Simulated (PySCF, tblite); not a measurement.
# C7H11BrO2: geometry, infrared bands and NMR shifts

Aim: predict the infrared bands and NMR shifts of C7H11BrO2 (`CC[C@@H]1C[C@@]1(OC)C(=O)Br`).

The runs use tblite 0.8.0 and PySCF 2.14.0, with density-fitted response routines of our own; the level of theory stands in each step. All values are computed, except where a source is named. Atoms count from 0, in the outputs and in this text.

### Step 1. The starting structure

21 atoms, charge 0, multiplicity 1; geometry from: force field or distance geometry start.

Bonds of the start (Å): C0–C1 1.52, C1–C2 1.50, C2–C3 1.52, C3–C4 1.51, C4–O5 1.37, O5–C6 1.37, C4–C7 1.48, C7–O8 1.23, C7–Br9 1.89, C4–C2 1.52, C0–H10 1.11, C0–H11 1.10, C0–H12 1.13, C1–H13 1.12, C1–H14 1.08, C2–H15 1.12, C3–H16 1.11, C3–H17 1.10, C6–H18 1.14, C6–H19 1.13, C6–H20 1.09.

### Step 2. Relaxing the molecule with GFN2-xTB

The job: settings as JSON, then the geometry in Å.

```
{"job": {"kind": "relax", "xc": "GFN2-xTB", "basis": "xTB"}, "charge": 0, "multiplicity": 1}
C     -2.457000    -1.114300    -0.260100
C     -1.688000     0.074300    -0.824300
C     -0.828300     0.573500     0.294700
C      0.083300     1.772500     0.079300
C      0.680900     0.405100     0.297800
O      1.231100    -0.175200    -0.812400
C      2.602100    -0.070800    -0.805400
C      1.091300    -0.110000     1.624500
O      0.673100     0.520600     2.589600
Br     2.140400    -1.634200     1.997400
H     -1.949600    -2.062300    -0.555100
H     -3.527000    -1.110200    -0.532000
H     -2.399100    -1.048400     0.863800
H     -2.464200     0.852600    -1.020300
H     -1.178700    -0.158700    -1.750400
H     -1.288800     0.585000     1.311000
H      0.058100     2.169500    -0.958600
H      0.208500     2.477800     0.913900
H      2.898600     1.025200    -0.780000
H      3.049200    -0.493500    -1.749900
H      3.055300    -0.520700     0.075900
```

Command:

```sh
> OMP_NUM_THREADS=1 python probes_run.py task.json out
```

The driver reads the jobs from task.json and runs them one after another.

What it wrote:

```text
step      E/eV     max force
  0    -891.17352    3.708
  1    -891.51189    3.527
  2    -891.66714    1.651
  3    -891.74562    0.673
  4    -891.80261    0.475
  5    -891.83376    0.495
  6    -891.89218    0.518
  7    -891.93595    0.445
  8    -891.97563    0.393
  9    -892.00396    0.399
 10    -892.02895    0.373
 11    -892.05072    0.337
 12    -892.06740    0.232
 13    -892.07826    0.220
 14    -892.08838    0.254
 15    -892.09894    0.349
 16    -892.10936    0.317
 17    -892.11848    0.187
 18    -892.12548    0.163
 19    -892.13156    0.161
 20    -892.13842    0.220
 21    -892.14621    0.205
 22    -892.15395    0.190
 23    -892.16097    0.204
 24    -892.16759    0.188
 25    -892.17398    0.180
 26    -892.17982    0.148
 27    -892.18515    0.148
 28    -892.19021    0.188
 29    -892.19481    0.165
 30    -892.19871    0.141
 31    -892.20198    0.129
 32    -892.20512    0.110
 33    -892.20879    0.169
 34    -892.21278    0.196
 35    -892.21685    0.199
 36    -892.22087    0.167
 37    -892.22594    0.161
 38    -892.22980    0.215
 39    -892.23654    0.249
 40    -892.24346    0.255
 41    -892.25165    0.201
 42    -892.25723    0.243
 43    -892.26113    0.261
 44    -892.26631    0.165
 45    -892.27093    0.132
 46    -892.27547    0.147
 47    -892.27968    0.186
 48    -892.28346    0.134
 49    -892.28590    0.094
 50    -892.28719    0.116
 51    -892.28863    0.084
 52    -892.28954    0.066
 53    -892.29017    0.040
 54    -892.29044    0.038
 55    -892.29092    0.036
 56    -892.29118    0.031
 57    -892.29142    0.031
 58    -892.29164    0.031
 59    -892.29193    0.033
 60    -892.29220    0.032
 61    -892.29243    0.032
 62    -892.29262    0.029
 63    -892.29283    0.033
 64    -892.29305    0.033
 65    -892.29331    0.032
 66    -892.29358    0.035
 67    -892.29390    0.035
 68    -892.29424    0.044
 69    -892.29456    0.050
 70    -892.29483    0.043
 71    -892.29507    0.032
 72    -892.29527    0.029
 73    -892.29545    0.038
 74    -892.29564    0.043
 75    -892.29591    0.041
 76    -892.29629    0.041
 77    -892.29677    0.041
 78    -892.29726    0.041
 79    -892.29766    0.045
 80    -892.29798    0.035
 81    -892.29825    0.028
 82    -892.29847    0.025
 83    -892.29863    0.023
 84    -892.29878    0.022
 85    -892.29892    0.026
 86    -892.29907    0.026
 87    -892.29923    0.039
 88    -892.29939    0.034
 89    -892.29959    0.027
 90    -892.29970    0.026
 91    -892.29988    0.027
 92    -892.30003    0.028
 93    -892.30017    0.022
 94    -892.30026    0.022
 95    -892.30034    0.019
 96    -892.30043    0.025
 97    -892.30054    0.032
 98    -892.30067    0.027
 99    -892.30080    0.033
100    -892.30094    0.033
101    -892.30112    0.031
102    -892.30132    0.037
103    -892.30152    0.034
104    -892.30168    0.040
105    -892.30186    0.031
106    -892.30201    0.026
107    -892.30209    0.018
108    -892.30214    0.029
109    -892.30219    0.013
110    -892.30223    0.012
111    -892.30225    0.012
112    -892.30227    0.012
113    -892.30229    0.009
```

Step by step: (not every step is listed)

| step | energy from step 0 (eV) | largest force (eV/Å) |
| --- | --- | --- |
| 0 | 0.0000 | 3.7078 |
| 1 | -0.3384 | 3.5266 |
| 2 | -0.4936 | 1.6512 |
| 3 | -0.5721 | 0.6731 |
| 4 | -0.6291 | 0.4745 |
| 5 | -0.6602 | 0.4949 |
| 6 | -0.7187 | 0.5181 |
| 7 | -0.7624 | 0.4454 |
| 8 | -0.8021 | 0.3930 |
| 18 | -0.9520 | 0.1631 |
| 28 | -1.0167 | 0.1882 |
| 38 | -1.0563 | 0.2147 |
| 48 | -1.1099 | 0.1338 |
| 58 | -1.1181 | 0.0307 |
| 68 | -1.1207 | 0.0444 |
| 78 | -1.1237 | 0.0411 |
| 88 | -1.1259 | 0.0342 |
| 98 | -1.1271 | 0.0271 |
| 108 | -1.1286 | 0.0294 |
| 109 | -1.1287 | 0.0129 |
| 110 | -1.1287 | 0.0121 |
| 111 | -1.1287 | 0.0116 |
| 112 | -1.1287 | 0.0121 |
| 113 | -1.1288 | 0.0091 |

Close pairs (by a distance rule), those that changed most:

| bond | before (Å) | after (Å) | change (Å) |
| --- | --- | --- | --- |
| C7–Br9 | 1.888 | 1.960 | +0.073 |
| O5–C6 | 1.375 | 1.417 | +0.042 |
| C6–H18 | 1.136 | 1.095 | -0.041 |
| C6–H19 | 1.127 | 1.087 | -0.040 |
| C0–H12 | 1.127 | 1.088 | -0.039 |
| C7–O8 | 1.226 | 1.187 | -0.039 |
| C2–C3 | 1.522 | 1.487 | -0.035 |
| C3–H16 | 1.112 | 1.079 | -0.032 |

The end geometry stands in the next job.

### Step 3. Vibrational analysis with GFN2-xTB

The job: settings as JSON, then the geometry in Å.

```
{"job": {"kind": "ir", "xc": "GFN2-xTB", "basis": "xTB"}, "charge": 0, "multiplicity": 1}
C     -2.228315    -1.160681    -0.422712
C     -1.696170     0.239172    -0.710715
C     -0.868080     0.751233     0.439683
C      0.221512     1.742588     0.238824
C      0.594968     0.296609     0.532578
O      1.075207    -0.523316    -0.469065
C      2.324843    -0.139638    -1.015233
C      1.033426     0.011960     1.904274
O      0.833938     0.641758     2.890723
Br     2.001427    -1.688245     2.028507
H     -1.399510    -1.851557    -0.291182
H     -2.842210    -1.509101    -1.248881
H     -2.832574    -1.163059     0.481895
H     -2.527805     0.929561    -0.873802
H     -1.085474     0.214971    -1.613978
H     -1.392332     0.787685     1.388076
H      0.413510     2.087615    -0.765786
H      0.420489     2.467598     1.013498
H      2.245671     0.798010    -1.574796
H      2.607434    -0.944556    -1.689475
H      3.091123    -0.030622    -0.242905
```

What it wrote:

```text
mode    cm-1     km/mol
  1      32.9      0.21
  2      59.5      0.09
  3      94.2      1.16
  4     120.7      0.21
  5     126.7      3.02
  6     142.9      0.90
  7     200.8      3.40
  8     220.0      4.09
  9     242.7      0.68
 10     278.5      3.60
 11     333.0      1.65
 12     345.0      4.44
 13     415.8      8.42
 14     468.6     11.35
 15     510.5      9.58
 16     612.1     36.88
 17     626.8     16.38
 18     777.7     39.77
 19     803.7     23.75
 20     844.0      2.69
 21     902.0     61.75
 22     922.3     87.66
 23     965.6     18.54
 24    1027.5     21.12
 25    1031.0     64.27
 26    1057.5      3.41
 27    1070.6     41.51
 28    1096.7     18.48
 29    1112.8      3.84
 30    1129.0      3.58
 31    1158.5      8.71
 32    1177.0     17.44
 33    1218.0     44.23
 34    1248.4      1.30
 35    1272.7     26.75
 36    1313.7     12.63
 37    1381.2      5.91
 38    1405.1      1.75
 39    1413.2      4.11
 40    1441.5     15.01
 41    1465.3      8.76
 42    1466.5      0.25
 43    1477.9      3.17
 44    1497.9      3.83
 45    1501.1      5.50
 46    1808.8    404.39
 47    2934.5     45.44
 48    2959.2     31.34
 49    2965.2     33.80
 50    3000.3      8.98
 51    3034.8     13.21
 52    3041.0     37.02
 53    3043.0      5.16
 54    3048.6     37.93
 55    3051.1     18.05
 56    3087.4      6.11
 57    3107.3      9.51
```

The strongest bands and the atoms that carry them (share of the mass-weighted mode):

| cm⁻¹ | km/mol | atoms |
| --- | --- | --- |
| 778 | 39.8 | C7 36 %, O5 16 %, C3 15 % |
| 902 | 61.8 | C4 31 %, C3 23 %, H17 13 % |
| 922 | 87.7 | H16 33 %, H17 27 %, C3 15 %, C7 12 % |
| 1031 | 64.3 | C4 19 %, C2 12 %, C6 11 % |
| 1071 | 41.5 | H15 32 %, O5 20 % |
| 1218 | 44.2 | H15 32 %, C4 26 % |
| 1809 | 404.4 | C7 60 %, O8 39 % |
| 2934 | 45.4 | H18 83 % |

### Step 4. NMR shieldings: PBE0/pcSseg-1

Same as in step 3 but for these lines:

```diff
@@ -1,2 +1,2 @@
-{"job": {"kind": "ir", "xc": "GFN2-xTB", "basis": "xTB"}, "charge": 0, "multiplicity": 1}
+{"job": {"kind": "nmr", "xc": "PBE0", "basis": "pcSseg-1"}, "charge": 0, "multiplicity": 1}
 C     -2.228315    -1.160681    -0.422712
```

With the program's defaults for keys left out, this is: GIAO PBE0/pcSseg-1 NMR shielding, non-relativistic, gas phase.

What it wrote:

```text
coarse grid: 81144 points
cycle   1  E = -2996.6448813654  dE =  3.693e-01  |g| = 1.163e+00  |ddm| = 4.197e+00
cycle   2  E = -2996.0157295831  dE =  6.292e-01  |g| = 2.091e+00  |ddm| = 2.318e+00
cycle   3  E = -2996.7976558816  dE = -7.819e-01  |g| = 4.141e-01  |ddm| = 1.907e+00
cycle   4  E = -2996.8257956777  dE = -2.814e-02  |g| = 1.765e-01  |ddm| = 5.069e-01
cycle   5  E = -2996.8315465762  dE = -5.751e-03  |g| = 4.180e-02  |ddm| = 1.885e-01
cycle   6  E = -2996.8318153462  dE = -2.688e-04  |g| = 1.098e-02  |ddm| = 4.360e-02
cycle   7  E = -2996.8318432581  dE = -2.791e-05  |g| = 2.239e-03  |ddm| = 1.375e-02
cycle   8  E = -2996.8318444221  dE = -1.164e-06  |g| = 8.794e-04  |ddm| = 3.551e-03
final grid: 173040 points
cycle   9  E = -2996.8318966555  dE =  1.268e-07  |g| = 1.348e-03  |ddm| = 3.941e-03
cycle  10  E = -2996.8318959663  dE =  6.892e-07  |g| = 2.238e-03  |ddm| = 3.751e-03
cycle  11  E = -2996.8318970597  dE = -1.093e-06  |g| = 3.100e-04  |ddm| = 2.398e-03
cycle  12  E = -2996.8318970784  dE = -1.865e-08  |g| = 3.591e-05  |ddm| = 2.618e-04
cycle  13  E = -2996.8318970786  dE = -2.474e-10  |g| = 9.090e-06  |ddm| = 4.006e-05
converged SCF energy = -2996.8318970786

GIAO shielding tensors (ppm)
atom      isotropic    diamagn.    paramagn.     s11        s22        s33       span
  0 C      170.943     247.007     -76.065    159.266    165.856    187.707     28.441
  1 C      159.918     245.576     -85.659    147.529    158.098    174.126     26.596
  2 C      141.312     252.621    -111.309    105.071    148.071    170.794     65.723
  3 C      161.531     255.016     -93.485    141.674    160.778    182.141     40.466
  4 C      115.944     250.345    -134.400     85.489     96.411    165.933     80.444
  5 O      297.356     397.590    -100.234    234.460    306.876    350.733    116.273
  6 C      127.707     244.006    -116.300     98.763    101.490    182.867     84.105
  7 C      -10.497     249.306    -259.803    -95.665     22.342     41.833    137.499
  8 O     -237.357     398.410    -635.767   -628.415   -310.575    226.918    855.333
  9 Br    1651.098    3123.100   -1472.002    661.378   1531.881   2760.035   2098.658
 10 H       30.426      31.038      -0.613     24.658     31.724     34.895     10.237
 11 H       30.605      28.117       2.488     25.845     27.158     38.813     12.968
 12 H       30.751      29.512       1.238     26.995     28.330     36.926      9.931
 13 H       29.799      29.525       0.274     23.939     28.492     36.965     13.026
 14 H       30.441      31.904      -1.463     26.151     30.658     34.512      8.361
 15 H       30.146      33.716      -3.570     24.834     29.105     36.499     11.665
 16 H       30.479      32.882      -2.403     26.184     27.888     37.365     11.181
 17 H       30.162      32.461      -2.298     24.847     26.802     38.838     13.992
 18 H       28.476      29.655      -1.179     23.558     26.726     35.145     11.587
 19 H       27.950      28.764      -0.814     23.919     24.515     35.415     11.496
 20 H       28.072      28.682      -0.610     22.572     27.790     33.853     11.280
```

It took 85 s on 1 thread of Intel Xeon Platinum 8259CL at 2.50GHz, shared host; peak memory 1.1 GiB.

The references, computed at this level on geometries of the same kind, shield at (ppm): 1H TMS 31.72, 13C TMS 186.9, 17O H2O 336.1, 79Br HBr 2622. Their shielding less the atom's gives the shift. The references are single molecules in the gas phase, so shifts against H2O, NH3, PH3, H3PO4 or CFCl3 are not on the usual liquid scales and can be off by tens of ppm. Atoms listed in one row are averaged.

| atoms | environment | σ (ppm) | δ (ppm) | δ scaled to CDCl3 |
| --- | --- | --- | --- | --- |
| C7 | carbonyl carbon | -10.5 | 197.4 | 175.9 |
| C4 | three-membered-ring carbon | 115.9 | 71.0 | 67.4 |
| C6 | methyl carbon bonded to O | 127.7 | 59.2 | 55.9 |
| C2 | three-membered-ring carbon | 141.3 | 45.6 | 42.6 |
| C1 | sp3 CH2 | 159.9 | 27.0 | 24.4 |
| C3 | three-membered-ring carbon | 161.5 | 25.4 | 22.9 |
| C0 | methyl carbon | 170.9 | 16.0 | 13.7 |
| H18, H19, H20 | hydrogen on a methyl carbon bonded to O | 28.17 | 3.55 | 3.45 |
| H13 | hydrogen on an sp3 CH2 | 29.80 | 1.92 | 1.91 |
| H15 | hydrogen on a three-membered-ring carbon | 30.15 | 1.57 | 1.59 |
| H17 | hydrogen on a three-membered-ring carbon | 30.16 | 1.55 | 1.57 |
| H14 | hydrogen on an sp3 CH2 | 30.44 | 1.28 | 1.31 |
| H16 | hydrogen on a three-membered-ring carbon | 30.48 | 1.24 | 1.27 |
| H10, H11, H12 | hydrogen on a methyl carbon | 30.59 | 1.12 | 1.16 |
| O8 | carbonyl oxygen | -237.4 | 573.4 | – |
| O5 | ether oxygen | 297.4 | 38.7 | – |
| Br9 | bromine bonded to C | 1651 | 971 | – |

The scaled column applies a straight-line fit of computed shieldings to shifts measured in CDCl3, with any fitted terms for Cl, Br or S neighbours (root-mean-square error 0.16 ppm for H, 1.9 ppm for C).

The run also stored atomic charges by several schemes (e):

| atoms | Mulliken | IAO | Hirshfeld | ESP fit |
| --- | --- | --- | --- | --- |
| C0 | -0.27 | -0.42 | -0.12 | -0.22 |
| C1 | -0.17 | -0.25 | -0.06 | -0.07 |
| C2 | -0.22 | -0.10 | -0.02 | -0.09 |
| C3 | -0.05 | -0.29 | -0.08 | -0.48 |
| C4 | -0.04 | 0.13 | 0.06 | 0.53 |
| O5 | -0.48 | -0.37 | -0.11 | -0.33 |
| C6 | -0.01 | -0.20 | -0.04 | -0.18 |
| C7 | 0.35 | 0.31 | 0.16 | 0.16 |
| O8 | -0.30 | -0.36 | -0.20 | -0.32 |
| Br9 | -0.15 | -0.08 | -0.06 | -0.11 |

Mayer bond orders: C0–C1 1.06, C1–C2 1.02, C2–C3 0.95, C3–C4 0.91, C4–O5 0.97, O5–C6 0.90, C4–C7 0.88, C7–O8 2.04, C7–Br9 0.97, C4–C2 0.85.

Ring of atoms C2, C3, C4: NICS(0) -40.8, NICS(1) -7.8, NICS(1)zz -18.4 ppm (means of both faces).

The two faces differ (NICS(1)zz -21.9 and -14.9 ppm).

In rings of three or four atoms NICS is ruled by the nearby σ bonds, so it says little on aromaticity.

### Step 5. Outcome

```
                                                              quantity                                          value
                             strongest single infrared mode (GFN2-xTB)                          1809 cm⁻¹, 404 km/mol
                                          zero-point energy (GFN2-xTB)                                 104.5 kcal/mol
                                13C shifts against TMS (PBE0/pcSseg-1)  197.4, 71.0, 59.2, 45.6, 27.0, 25.4, 16.0 ppm
1H shifts against TMS (PBE0/pcSseg-1, means over atoms taken as alike)   3.55, 1.92, 1.57, 1.55, 1.28, 1.24, 1.12 ppm
                                17O shifts against H2O (PBE0/pcSseg-1)                                573.4, 38.7 ppm
                               79Br shifts against HBr (PBE0/pcSseg-1)                                        971 ppm
```

In words: The optimisation took 113 steps and gained 1.129 eV; among the close pairs (by a distance rule), C7–Br9 changed most, from 1.888 to 1.960 Å. No mode is imaginary among the 57: a minimum at this level. The strongest single mode, at 1809 cm⁻¹, moves mainly C7 and O8. GFN2-xTB is a fitted tight-binding method: band positions and strengths are rough. Its intensities can rank the bands wrongly. C7 stands next to heavy halogen, whose spin-orbit shielding this run leaves out, so the computed shift lies too far downfield, most of all for carbon beside Br or I. The most deshielded hydrogen is H18, H19, H20 (mean) (hydrogen on a methyl carbon bonded to O), at 3.55 ppm: its carbon carries O, hence the downfield position. At PBE0/pcSseg-1: Shielding is most anisotropic at Br9 (span 2099 ppm, paramagnetic term -1472 ppm). Spin-orbit coupling is left out, which matters for shieldings and couplings at and beside the heavy atoms.
